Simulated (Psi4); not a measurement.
**AlCl2F (SMILES [F][Al]([Cl])[Cl]): revPBE/6-311+G(d,p)**

What is the vertical singlet–triplet gap of AlCl2F at revPBE/6-311+G**? 

The results are computed with Psi4 1.11.

## 1. The system as given

The species is AlCl2F (4 atoms), meant as a singlet with charge 0. SMILES: `[F][Al]([Cl])[Cl]`. The shape comes from GFN2-xTB, which is rough for such elements, and wasn't checked as a minimum.

Bond lengths: Al1–Cl2 2.019 Å, Al1–Cl3 2.019 Å, Al1–F4 1.655 Å. Angles: Cl2–Al1–Cl3 127.3°, Cl2–Al1–F4 116.4°, Cl3–Al1–F4 116.4°.

## 2. A single-point energy at revPBE/6-311+G(d,p)

input.inp

```
memory 1600 MB

molecule mol {
  Al
  Cl 1 2.018776
  Cl 1 2.018573 2 127.2802
  F 1 1.655012 3 116.3624 2 179.98969
  symmetry c1
  no_reorient
  no_com
}

set {
  basis                6-311+G**
  puream               true
  e_convergence        1e-09
  d_convergence        1e-08
  scf_type             pk
  dft_radial_points    99
  dft_spherical_points 590
}

energy_value, wavefunction = energy("revpbe", return_wfn=True)
oeprop(wavefunction, "MAYER_INDICES", "DIPOLE", "WIBERG_LOWDIN_INDICES", title="REVPBE")
```

On the command line:

```console
$ psi4 -n 1 input.inp input.out
```

input.out (excerpt; [...] marks lines left out):

```text
[...]
  Running in c1 symmetry.
[...]
  Nuclear repulsion =  247.327656968329194
[...]
  Multiplicity = 1
[...]
  Nalpha       = 28
  Nbeta        = 28
[...]
    Number of basis functions: 112
[...]
   @RKS iter   1: -1262.50624783215812   -1.51701e-01   6.33189e-03 DIIS/ADIIS
[...]
   @RKS iter  11: -1262.67751535969728   -4.54747e-12   2.71534e-09 DIIS
[...]
    Orbital Energies [Eh]
    ---------------------
    Doubly Occupied:
       1A   -100.721657     2A   -100.721638     3A    -55.459179
       4A    -24.247218     5A     -9.205230     6A     -9.205206
       7A     -7.021966     8A     -7.021945     9A     -7.017340
      10A     -7.017317    11A     -7.016336    12A     -7.016313
      13A     -4.011823    14A     -2.612835    15A     -2.607259
      16A     -2.607098    17A     -1.066658    18A     -0.779310
      19A     -0.768934    20A     -0.438107    21A     -0.388866
      22A     -0.384191    23A     -0.369826    24A     -0.351487
      25A     -0.330467    26A     -0.326507    27A     -0.319578
      28A     -0.306795
[...]
  @RKS Final Energy: -1262.67751535969728
   => Energetics <=
    Nuclear Repulsion Energy =            247.3276569683291939
    One-Electron Energy =               -2240.4138769149813015
    Two-Electron Energy =                 815.9019963324027458
    DFT Exchange-Correlation Energy =     -85.4932917454478911
    Empirical Dispersion Energy =           0.0000000000000000
    VV10 Nonlocal Energy =                  0.0000000000000000
    Total Energy =                      -1262.6775153596972814
[...]
 Multipole Moments:
 ------------------------------------------------------------------------------------
     Multipole            Electronic (a.u.)      Nuclear  (a.u.)        Total (a.u.)
 ------------------------------------------------------------------------------------
 L = 1.  Multiply by 2.5417464519 to convert [e a0] to [Debye]
 Dipole X            :          0.0001386            0.0000898            0.0002284
 Dipole Y            :         -0.4905066            0.8224906            0.3319840
 Dipole Z            :         -0.2435243            0.4075843            0.1640600
 Magnitude           :                                                    0.3703095
[...]
```

Wall time 18 s (1 thread of Intel Xeon Platinum 8375C at 2.90GHz (Ice Lake), shared host); peak memory 0.61 GiB.

## 3. The triplet: energy and forces at U-revPBE/6-311+G(d,p)

job.py

```python
import psi4

psi4.set_memory(1600000000)
psi4.set_num_threads(1)
psi4.set_output_file('alcl2f.out', False)

molecule = psi4.geometry("""
0 3
Al    -0.017680    -0.029510    -0.000030
Cl     1.994930    -0.186520     0.014240
Cl    -1.111650     1.666840    -0.016240
F     -0.865600    -1.450810     0.002030
symmetry c1
no_reorient
no_com
""")

options = {'basis': '6-311+G**', 'reference': 'uks', 'puream': True, 'e_convergence': 1e-09, 'd_convergence': 1e-08, 'scf_type': 'pk', 'dft_radial_points': 99, 'dft_spherical_points': 590, 'maxiter': 200}
psi4.set_options(options)

E, wfn = psi4.gradient('REVPBE', molecule=molecule, return_wfn=True)
psi4.oeprop(wfn, 'MAYER_INDICES', 'DIPOLE', 'LOWDIN_CHARGES')
print('gradient / Eh bohr^-1')
print(E.np.round(6))
print(f'energy = {wfn.energy():.10f} Eh')
for k, v in sorted(psi4.core.scalar_variables().items()):
    print(f'{k:45s} {v:18.10f}')
```

On the command line:

```console
$ python job.py
```

alcl2f.out (excerpt; [...] marks lines left out):

```text
[...]
  Running in c1 symmetry.
[...]
  Nuclear repulsion =  247.327666045466202
[...]
  Multiplicity = 3
[...]
  Nalpha       = 29
  Nbeta        = 27
[...]
    Number of basis functions: 112
[...]
   @UKS iter   1: -1262.26179024220801    9.27562e-02   6.38058e-03 DIIS/ADIIS
[...]
   @UKS iter  16: -1262.45245372782074   -5.45697e-12   5.77076e-09 DIIS
[...]
   @S^2 Observed:                2.003487718E+00
[...]
  @UKS Final Energy: -1262.45245372782074
   => Energetics <=
    Nuclear Repulsion Energy =            247.3276660454662021
    One-Electron Energy =               -2238.9303559134186798
    Two-Electron Energy =                 814.5489824574451632
    DFT Exchange-Correlation Energy =     -85.3987463173135239
    Empirical Dispersion Energy =           0.0000000000000000
    VV10 Nonlocal Energy =                  0.0000000000000000
    Total Energy =                      -1262.4524537278207390
[...]
  -Total Gradient:
     Atom            X                  Y                   Z
    ------   -----------------  -----------------  -----------------
       1        0.013782450169     0.023213349591     0.000011724981
       2       -0.080248760346     0.006070925853    -0.000579096981
       3        0.043493601142    -0.067791210860     0.000635193123
       4        0.022967919479     0.038498965583    -0.000067857948
[...]
 Multipole Moments:
 ------------------------------------------------------------------------------------
     Multipole            Electronic (a.u.)      Nuclear  (a.u.)        Total (a.u.)
 ------------------------------------------------------------------------------------
 L = 1.  Multiply by 2.5417464519 to convert [e a0] to [Debye]
 Dipole X            :        -12.8539093           13.2196169            0.3657076
 Dipole Y            :        -21.5432467           22.1561318            0.6128851
 Dipole Z            :          0.0301806           -0.0304624           -0.0002818
 Magnitude           :                                                    0.7137018
[...]
```

On the terminal:

```text
gradient / Eh bohr^-1
[[ 1.3782e-02  2.3213e-02  1.2000e-05]
 [-8.0249e-02  6.0710e-03 -5.7900e-04]
 [ 4.3494e-02 -6.7791e-02  6.3500e-04]
 [ 2.2968e-02  3.8499e-02 -6.8000e-05]]
energy = -1262.4524537278 Eh
CURRENT ENERGY                                  -1262.4524537278
CURRENT REFERENCE ENERGY                        -1262.4524537278
DD SOLVATION ENERGY                                 0.0000000000
DFT FUNCTIONAL TOTAL ENERGY                     -1262.4524537278
DFT TOTAL ENERGY                                -1262.4524537278
DFT VV10 ENERGY                                     0.0000000000
DFT XC ENERGY                                     -85.3987463173
GRID ELECTRONS ALPHA                               28.9999997297
GRID ELECTRONS BETA                                26.9999997687
GRID ELECTRONS TOTAL                               55.9999994984
NUCLEAR REPULSION ENERGY                          247.3276660455
ONE-ELECTRON ENERGY                             -2238.9303559134
PCM POLARIZATION ENERGY                             0.0000000000
PE ENERGY                                           0.0000000000
SCF ITERATION ENERGY                            -1262.4524537278
SCF ITERATIONS                                     16.0000000000
SCF TOTAL ENERGY                                -1262.4524537278
TWO-ELECTRON ENERGY                               814.5489824574
XC GRID RADIAL POINTS                              99.0000000000
XC GRID SPHERICAL POINTS                          590.0000000000
XC GRID TOTAL POINTS                           226046.0000000000
```

Run time: 37 s. Hardware: 1 thread of Intel Xeon Platinum 8375C at 2.90GHz (Ice Lake), shared host; peak memory 0.61 GiB.

## 4. What came out

Level: revPBE/6-311+G**.

| quantity | value |
| --- | --- |
| singlet: total energy | -1262.67752 Eh |
| singlet: dipole moment | 0.94 D |
| singlet: HOMO energy | -8.35 eV |
| singlet: LUMO energy | -2.20 eV |
| singlet: HOMO–LUMO gap | 6.15 eV |
| triplet: total energy | -1262.45245 Eh |
| triplet: dipole moment | 1.81 D |
| triplet: HOMO energy (highest over α and β) | -2.88 eV |
| triplet: ⟨S²⟩ | 2.003 |
| triplet: largest force on an atom | 4.142 eV/Å |
| vertical energy of the triplet above the singlet | 6.124 eV |

**Reading.** At this shape the triplet lies 6.12 eV (141 kcal/mol) above the singlet.
